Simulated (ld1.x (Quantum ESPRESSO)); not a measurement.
# Dysprosium: generating and testing a PAW potential, part 2 of 2

Do these settings give a usable potential? It is generated, then checked for transferability, scattering, ghosts and hardness.

ld1.x (Quantum ESPRESSO) 7.5; PBEsol, scalar-relativistic. Step numbers count through all parts.

## 3. Transferability test

File Dy.test.in:

```
 &input
   title='Dy', zed=66., rel=1, dft='PBESOL', iswitch=2,
   config='[Xe] 4f10 5d1 6s1 6p0'
 /
 &test
   file_pseudo='Dy.UPF', nconf=8,
   configts(1)='4f10 5s2 5p6 5d1 6s1 6p0',
   configts(2)='4f10 5s2 5p6 5d0 6s2 6p0',
   configts(3)='4f10 5s2 5p6 5d0 6s1 6p0',
   configts(4)='4f10 5s2 5p6 5d0 6s0 6p0',
   configts(5)='4f9 5s2 5p6 5d0 6s0 6p0',
   configts(6)='4f9 5s2 5p6 5d0 6s2 6p0',
   configts(7)='4f10 5s2 5p5 5d0 6s2 6p0',
   configts(8)='4f10 5s1 5p6 5d0 6s2 6p0'
 /
```

Command:

```
ld1.x < Dy.test.in > Dy.test.out
```

Dy.test.out, the pseudopotential blocks, each with the warnings that came before it:

```text
     ---------------------- Testing the pseudopotential ----------------------

     Dy
     scalar relativistic calculation

     atomic number is 66.00   valence charge is 20.00
     dft =SLA  PW   PSX  PSC   lsd =0 sic =0 latt =0  beta=0.20 tr2=1.0E-14
     mesh =1265 r(mesh) = 100.51885 xmin = -7.00 dx = 0.01250

     n l     nl             e AE (Ry)        e PS (Ry)    De AE-PS (Ry)
     4 3     4F   1(10.00)       -0.17927       -0.17948        0.00021
     1 0     5S   1( 2.00)       -3.53999       -3.54015        0.00016
     2 1     5P   1( 6.00)       -1.81147       -1.81161        0.00014
     3 2     5D   1( 1.00)       -0.06507       -0.06514        0.00006
     2 0     6S   1( 1.00)       -0.26198       -0.26203        0.00005
     3 1     6P   1( 0.00)       -0.08236       -0.08239        0.00003

     eps = 5.8E-15  iter = 21

     Etot =  -24306.293097 Ry,  -12153.146548 Ha, -330703.964830 eV
     Etotps =  -768.912538 Ry,    -384.456269 Ha,  -10461.588030 eV

     Ekin =     562.072243 Ry,     281.036121 Ha,    7647.382450 eV
     Encl =   -1097.564988 Ry,    -548.782494 Ha,  -14933.132404 eV
     Ehrt =     284.580202 Ry,     142.290101 Ha,    3871.910896 eV
     Ecxc =    -517.999995 Ry,    -258.999998 Ha,   -7047.748972 eV

     ---------------------- End of pseudopotential test ----------------------

     ---------------------- Testing the pseudopotential ----------------------

     Dy
     scalar relativistic calculation

     atomic number is 66.00   valence charge is 20.00
     dft =SLA  PW   PSX  PSC   lsd =0 sic =0 latt =0  beta=0.20 tr2=1.0E-14
     mesh =1265 r(mesh) = 100.51885 xmin = -7.00 dx = 0.01250

     n l     nl             e AE (Ry)        e PS (Ry)    De AE-PS (Ry)
     4 3     4F   1(10.00)       -0.23166       -0.23126       -0.00040
     1 0     5S   1( 2.00)       -3.59836       -3.59972        0.00136
     2 1     5P   1( 6.00)       -1.86513       -1.86583        0.00069
     3 2     5D   1( 0.00)       -0.08735       -0.08749        0.00013
     2 0     6S   1( 2.00)       -0.27664       -0.27679        0.00014
     3 1     6P   1( 0.00)       -0.08383       -0.08365       -0.00018

     eps = 7.7E-15  iter = 25

     Etot =  -24306.486801 Ry,  -12153.243401 Ha, -330706.600317 eV
     Etotps =  -769.106402 Ry,    -384.553201 Ha,  -10464.225690 eV
     dEtot_ae =      -0.193705 Ry
     dEtot_ps =      -0.193864 Ry,   Delta E=       0.000160 Ry

     Ekin =     562.929679 Ry,     281.464840 Ha,    7659.048466 eV
     Encl =   -1097.635211 Ry,    -548.817605 Ha,  -14934.087838 eV
     Ehrt =     283.552855 Ry,     141.776428 Ha,    3857.933135 eV
     Ecxc =    -517.953726 Ry,    -258.976863 Ha,   -7047.119453 eV

     ---------------------- End of pseudopotential test ----------------------

     ---------------------- Testing the pseudopotential ----------------------

     Dy
     scalar relativistic calculation

     atomic number is 66.00   valence charge is 20.00
     dft =SLA  PW   PSX  PSC   lsd =0 sic =0 latt =0  beta=0.20 tr2=1.0E-14
     mesh =1265 r(mesh) = 100.51885 xmin = -7.00 dx = 0.01250

     n l     nl             e AE (Ry)        e PS (Ry)    De AE-PS (Ry)
     4 3     4F   1(10.00)       -0.70512       -0.70188       -0.00324
     1 0     5S   1( 2.00)       -4.07707       -4.07669       -0.00038
     2 1     5P   1( 6.00)       -2.34265       -2.34264       -0.00001
     3 2     5D   1( 0.00)       -0.50555       -0.50549       -0.00005
     2 0     6S   1( 1.00)       -0.64934       -0.64923       -0.00011
     3 1     6P   1( 0.00)       -0.39595       -0.39605        0.00010

     eps = 9.0E-15  iter = 22

     Etot =  -24306.027396 Ry,  -12153.013698 Ha, -330700.349786 eV
     Etotps =  -768.646784 Ry,    -384.323392 Ha,  -10457.972262 eV
     dEtot_ae =       0.265701 Ry
     dEtot_ps =       0.265754 Ry,   Delta E=      -0.000053 Ry

     Ekin =     562.471444 Ry,     281.235722 Ha,    7652.813852 eV
     Encl =   -1087.826167 Ry,    -543.913083 Ha,  -14800.628999 eV
     Ehrt =     274.381932 Ry,     137.190966 Ha,    3733.156369 eV
     Ecxc =    -517.673993 Ry,    -258.836996 Ha,   -7043.313483 eV

     ---------------------- End of pseudopotential test ----------------------

     Warning: n=4, l=3 expected 0 nodes, found 1
     ---------------------- Testing the pseudopotential ----------------------

     Dy
     scalar relativistic calculation

     atomic number is 66.00   valence charge is 20.00
     dft =SLA  PW   PSX  PSC   lsd =0 sic =0 latt =0  beta=0.20 tr2=1.0E-14
     mesh =1265 r(mesh) = 100.51885 xmin = -7.00 dx = 0.01250

     n l     nl             e AE (Ry)        e PS (Ry)    De AE-PS (Ry)
     4 3     4F   1(10.00)       -1.25710       -1.25165       -0.00545  !
     1 0     5S   1( 2.00)       -4.63593       -4.63543       -0.00050
     2 1     5P   1( 6.00)       -2.89718       -2.89772        0.00055
     3 2     5D   1( 0.00)       -0.99155       -0.99193        0.00038
     2 0     6S   1( 0.00)       -1.05342       -1.05422        0.00080
     3 1     6P   1( 0.00)       -0.73338       -0.73483        0.00145

     eps = 9.6E-15  iter = 31

     Etot =  -24305.178124 Ry,  -12152.589062 Ha, -330688.794851 eV
     Etotps =  -767.797169 Ry,    -383.898584 Ha,  -10446.412657 eV
     dEtot_ae =       1.114973 Ry
     dEtot_ps =       1.115369 Ry,   Delta E=      -0.000397 Ry

     Ekin =     561.700125 Ry,     280.850063 Ha,    7642.319533 eV
     Encl =   -1076.243502 Ry,    -538.121751 Ha,  -14643.038811 eV
     Ehrt =     264.143005 Ry,     132.071502 Ha,    3593.848665 eV
     Ecxc =    -517.396797 Ry,    -258.698399 Ha,   -7039.542044 eV

     ---------------------- End of pseudopotential test ----------------------

     Warning: n=1, l=0 expected 0 nodes, found 1
     ---------------------- Testing the pseudopotential ----------------------

     Dy
     scalar relativistic calculation

     atomic number is 66.00   valence charge is 20.00
     dft =SLA  PW   PSX  PSC   lsd =0 sic =0 latt =0  beta=0.20 tr2=1.0E-14
     mesh =1265 r(mesh) = 100.51885 xmin = -7.00 dx = 0.01250

     n l     nl             e AE (Ry)        e PS (Ry)    De AE-PS (Ry)
     4 3     4F   1( 9.00)       -2.55299       -2.54594       -0.00706  !
     1 0     5S   1( 2.00)       -5.75938       -5.73845       -0.02093  !
     2 1     5P   1( 6.00)       -3.94463       -3.93194       -0.01268  !
     3 2     5D   1( 0.00)       -1.82387       -1.81535       -0.00853  !
     2 0     6S   1( 0.00)       -1.68383       -1.70406        0.02023  !
     3 1     6P   1( 0.00)       -1.26940       -1.28628        0.01688  !

     eps = 4.7E-15  iter = 60

     Etot =  -24303.289198 Ry,  -12151.644599 Ha, -330663.094705 eV
     Etotps =  -765.916696 Ry,    -382.958348 Ha,  -10420.827526 eV
     dEtot_ae =       3.003899 Ry
     dEtot_ps =       2.995842 Ry,   Delta E=       0.008057 Ry

     Ekin =     552.454440 Ry,     276.227220 Ha,    7516.525575 eV
     Encl =   -1045.797237 Ry,    -522.898618 Ha,  -14228.796273 eV
     Ehrt =     243.184708 Ry,     121.592354 Ha,    3308.696504 eV
     Ecxc =    -515.758607 Ry,    -257.879303 Ha,   -7017.253332 eV

     ---------------------- End of pseudopotential test ----------------------

     ---------------------- Testing the pseudopotential ----------------------

     Dy
     scalar relativistic calculation

     atomic number is 66.00   valence charge is 20.00
     dft =SLA  PW   PSX  PSC   lsd =0 sic =0 latt =0  beta=0.20 tr2=1.0E-14
     mesh =1265 r(mesh) = 100.51885 xmin = -7.00 dx = 0.01250

     n l     nl             e AE (Ry)        e PS (Ry)    De AE-PS (Ry)
     4 3     4F   1( 9.00)       -1.32258       -1.30120       -0.02137  !
     1 0     5S   1( 2.00)       -4.53128       -4.49103       -0.04024  !
     2 1     5P   1( 6.00)       -2.73030       -2.70543       -0.02486  !
     3 2     5D   1( 0.00)       -0.71800       -0.70388       -0.01412  !
     2 0     6S   1( 2.00)       -0.77039       -0.76554       -0.00485
     3 1     6P   1( 0.00)       -0.47277       -0.47762        0.00485

     eps = 6.4E-15  iter = 28

     Etot =  -24305.731881 Ry,  -12152.865940 Ha, -330696.329097 eV
     Etotps =  -768.360658 Ry,    -384.180329 Ha,  -10454.079324 eV
     dEtot_ae =       0.561216 Ry
     dEtot_ps =       0.551880 Ry,   Delta E=       0.009336 Ry

     Ekin =     554.578399 Ry,     277.289199 Ha,    7545.423509 eV
     Encl =   -1071.821199 Ry,    -535.910600 Ha,  -14582.870318 eV
     Ehrt =     265.406274 Ry,     132.703137 Ha,    3611.036311 eV
     Ecxc =    -516.524132 Ry,    -258.262066 Ha,   -7027.668826 eV

     ---------------------- End of pseudopotential test ----------------------

     ---------------------- Testing the pseudopotential ----------------------

     Dy
     scalar relativistic calculation

     atomic number is 66.00   valence charge is 20.00
     dft =SLA  PW   PSX  PSC   lsd =0 sic =0 latt =0  beta=0.20 tr2=1.0E-14
     mesh =1265 r(mesh) = 100.51885 xmin = -7.00 dx = 0.01250

     n l     nl             e AE (Ry)        e PS (Ry)    De AE-PS (Ry)
     4 3     4F   1(10.00)       -1.07448       -1.05507       -0.01941  !
     1 0     5S   1( 2.00)       -4.43788       -4.42971       -0.00817  !
     2 1     5P   1( 5.00)       -2.66779       -2.66306       -0.00472
     3 2     5D   1( 0.00)       -0.70409       -0.70129       -0.00281
     2 0     6S   1( 2.00)       -0.76752       -0.76617       -0.00135
     3 1     6P   1( 0.00)       -0.47104       -0.47179        0.00075

     eps = 6.9E-15  iter = 41

     Etot =  -24304.233343 Ry,  -12152.116672 Ha, -330675.940459 eV
     Etotps =  -766.851609 Ry,    -383.425805 Ha,  -10433.547665 eV
     dEtot_ae =       2.059753 Ry
     dEtot_ps =       2.060929 Ry,   Delta E=      -0.001176 Ry

     Ekin =     561.740731 Ry,     280.870365 Ha,    7642.871994 eV
     Encl =   -1079.395443 Ry,    -539.697721 Ha,  -14685.923155 eV
     Ehrt =     268.022420 Ry,     134.011210 Ha,    3646.630801 eV
     Ecxc =    -517.219317 Ry,    -258.609659 Ha,   -7037.127305 eV

     ---------------------- End of pseudopotential test ----------------------

     ---------------------- Testing the pseudopotential ----------------------

     Dy
     scalar relativistic calculation

     atomic number is 66.00   valence charge is 20.00
     dft =SLA  PW   PSX  PSC   lsd =0 sic =0 latt =0  beta=0.20 tr2=1.0E-14
     mesh =1265 r(mesh) = 100.51885 xmin = -7.00 dx = 0.01250

     n l     nl             e AE (Ry)        e PS (Ry)    De AE-PS (Ry)
     4 3     4F   1(10.00)       -1.14290       -1.10541       -0.03749  !
     1 0     5S   1( 1.00)       -4.48809       -4.46498       -0.02311  !
     2 1     5P   1( 6.00)       -2.70771       -2.69385       -0.01386  !
     3 2     5D   1( 0.00)       -0.72005       -0.71239       -0.00766  !
     2 0     6S   1( 2.00)       -0.77089       -0.76814       -0.00276
     3 1     6P   1( 0.00)       -0.47201       -0.47459        0.00258

     eps = 7.2E-15  iter = 33

     Etot =  -24302.458677 Ry,  -12151.229339 Ha, -330651.794895 eV
     Etotps =  -765.082990 Ry,    -382.541495 Ha,  -10409.484380 eV
     dEtot_ae =       3.834419 Ry
     dEtot_ps =       3.829548 Ry,   Delta E=       0.004872 Ry

     Ekin =     558.812974 Ry,     279.406487 Ha,    7603.037834 eV
     Encl =   -1074.068240 Ry,    -537.034120 Ha,  -14613.442862 eV
     Ehrt =     267.283325 Ry,     133.641662 Ha,    3636.574896 eV
     Ecxc =    -517.111049 Ry,    -258.555525 Ha,   -7035.654249 eV

     ---------------------- End of pseudopotential test ----------------------
```

Excitation and ionisation energies from 4f10 5s2 5p6 5d1 6s1 6p0, with the error of the potential. A star marks tests that logged a warning.

| valence configuration | charge | ΔE all-electron (eV) | error AE − PS (meV) |
| --- | --- | --- | --- |
| 4f10 5s2 5p6 5d0 6s2 6p0 | 0 | -2.635 | +2.2 |
| 4f10 5s2 5p6 5d0 6s1 6p0 | +1 | 3.615 | -0.7 |
| 4f10 5s2 5p6 5d0 6s0 6p0 * | +2 | 15.170 | -5.4 |
| 4f9 5s2 5p6 5d0 6s0 6p0 * | +3 | 40.870 | +110 |
| 4f9 5s2 5p6 5d0 6s2 6p0 | +1 | 7.636 | +127 |
| 4f10 5s2 5p5 5d0 6s2 6p0 | +1 | 28.024 | -16 |
| 4f10 5s1 5p6 5d0 6s2 6p0 | +1 | 52.170 | +66 |

## 4. Does it scatter like the atom?

Taken from the files of the generation run. The phase is arctan(r·u′/u) with u = r·R, unwrapped, with energies in Ry. A pole is an energy at which the radial function vanishes at the test radius. The pseudo phase is shifted by a multiple of π to meet the all-electron one at the reference energy. Levels narrower than the energy grid can be missing from the poles. Left out: s, where the overlap operator is not positive , so their phases aren't trusted. The last column is the largest difference on the grid between −1 and +1 Ry.

| channel | radius (bohr) | reference (Ry) | poles AE | poles PS | window around the reference with phases within 0.05 rad (Ry) | largest difference near zero (rad) |
| --- | --- | --- | --- | --- | --- | --- |
| p | 3.05 | -0.08 | -1.70, 3.31 | -1.70, 2.94 | below 3.3 | 0.015 |
| d | 3.05 | -0.07 | 0.67 | 0.67, 4.98 | below 2.5 | 0.001 |
| f | 3.05 | -0.18 | -0.15, 3.32 | -0.15, 3.32 | below 4.9 | 0.003 |

Phases (rad) along the scan:

```csv
E (Ry),p AE,p PS,d AE,d PS
-6.00,1.430,1.430,1.436,1.436
-5.48,1.422,1.422,1.430,1.430
-4.96,1.413,1.413,1.423,1.422
-4.44,1.402,1.402,1.414,1.414
-3.92,1.388,1.388,1.403,1.403
-3.40,1.369,1.369,1.391,1.390
-2.88,1.339,1.339,1.374,1.373
-2.36,1.268,1.268,1.351,1.351
-1.84,-1.108,-1.109,1.319,1.318
-1.32,-1.753,-1.753,1.263,1.263
-0.80,-1.846,-1.846,1.142,1.142
-0.28,-1.959,-1.959,0.586,0.586
0.24,-2.201,-2.202,-1.281,-1.281
0.76,-3.024,-3.039,-1.603,-1.604
1.28,-4.129,-4.151,-1.740,-1.740
1.80,-4.464,-4.484,-1.892,-1.893
2.32,-4.594,-4.617,-2.247,-2.265
2.84,-4.666,-4.699,-3.548,-3.657
3.36,-4.716,-4.770,-4.317,-4.369
3.88,-4.758,-4.868,-4.520,-4.557
4.40,-4.800,-5.167,-4.610,-4.646
4.92,-4.850,-7.218,-4.665,-4.706
```

## 5. Cutoff and ghost test in a Bessel basis

A separate test, outside the generator: the pseudo-atom's Hamiltonian at the reference potential is diagonalised in spherical Bessel functions j_l(qr) that vanish at 20 bohr, with q² up to the cutoff.

No cutoffs are read. The overlap operator is not positive in s (lowest eigenvalue -0.236), so the test is not defined there. The ghost test is not conclusive.

## 6. Results

This closing draws on all 2 parts.

| quantity | value |
| --- | --- |
| cutoffs | not determined |
| bound ghosts | not determined |
| largest test error (AE − PS) | +127 meV, for 4f9 5s2 5p6 5d0 6s2 6p0 |
| largest phase difference near zero energy, channels read | 0.015 rad |
| lowest eigenvalue of the overlap (Bessel basis) | -0.236 (s) |

In words: The overlap operator is not positive definite in s, so a plane-wave run would break down once the basis is large enough. By total energies transferability is poor: the largest error is 127 meV on 7.6 eV, for 4f9 5s2 5p6 5d0 6s2 6p0. No cutoffs are read. Ghosts could not be judged. All of this concerns the isolated atom, not yet a solid.

Timing: the calculation behind this needed 4.5 s (wall time) on one thread of Arm Neoverse V1. The machine was shared with other jobs, which can slow a run.
